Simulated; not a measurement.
# GePt2: structure types compared

Aim: relax 2 candidate structures of GePt2 by the same steps and rank them by energy.

Computed with an electronic-structure code (DFT PBE, scalar-relativistic, plane waves, PAW, unless a step's input says otherwise).

### Step 1. The structure to begin with

The structure is trigonal, space group R-3m (No. 166). The conventional cell has a = 3.308 Å, b = 3.308 Å, c = 14.986 Å, α = 90.00°, β = 90.00°, γ = 120.00°. Around Ge (site symmetry -3m) lie 6 Pt at 2.28 Å. Around Pt (site symmetry 3m) lie 3 Ge at 2.28 Å.

As a file:

```
CELL_PARAMETERS angstrom
1.65391 0.95488 4.99522
-1.65391 0.95488 4.99522
0.00000 -1.90977 4.99522
ATOMIC_POSITIONS crystal
Ge 0.00000 0.00000 0.00000
Pt 0.75000 0.75000 0.75000
Pt 0.25000 0.25000 0.25000
```

This is candidate A: cadmium chloride type (R-3m, No. 166).

### Step 2. A first look at the start (candidate A)

input.yaml

```yaml
crystal:
  lattice:
    - [1.6539052643, 0.9548826495, 4.9952169884]
    - [-1.6539052643, 0.9548826495, 4.9952169884]
    - [0.0, -1.9097652991, 4.9952169884]
  atoms:
    - { symbol: Ge, position: [0.0, 0.0, 0.0] }
    - { symbol: Pt, position: [0.75, 0.75, 0.75] }
    - { symbol: Pt, position: [0.25, 0.25, 0.25] }
basis:
  ecutwfc: 420
kpoints:
  mp_grid: { grid: [6, 6, 6] }
hamiltonian:
  xc: pbe
scf:
  occupations: { method: gaussian, width: 0.1 }
  lower_state_search: "off"
output:
  forces: true
  stress: true
  eigenvalues: true
```

What it wrote, shortened:

```text
[...]
SCF converged after 6 iterations
Free energy (F): -29339.511494 eV
[...]
E sigma→0 (E₀):  -29339.508122 eV
Entropy (-TS):   -0.006745 eV (-2.248 meV/atom)
Fermi energy:    19.437923 eV
[...]
--- Forces (eV/Å), atoms counted from 1 ---
  atom   1  Ge     0.00000000     0.00000000     0.00000000
  atom   2  Pt     0.00000000    -0.00000000     5.26966267
  atom   3  Pt     0.00000000     0.00000000    -5.26966267
[...]
--- Stress (GPa, compression-positive) ---
       46.340987       0.000000       0.000000
        0.000000      46.340987       0.000000
        0.000000       0.000000      32.360672
  P = ⅓ Tr σ = 41.6809 GPa (416.809 kbar)
--- Band table (eV; the first three rows and the last of 32) ---
[...]
```

It took 2.2 s on 1 thread of an Arm CPU, shared host; peak memory 0.33 GiB.

From the probe: pressure 41.7 GPa, largest force 5.27 eV/Å, gap on this mesh none (metal). Stress or forces are large, so a loose relaxation on a coarse mesh comes first.

(Continued in part 2 of 3.)
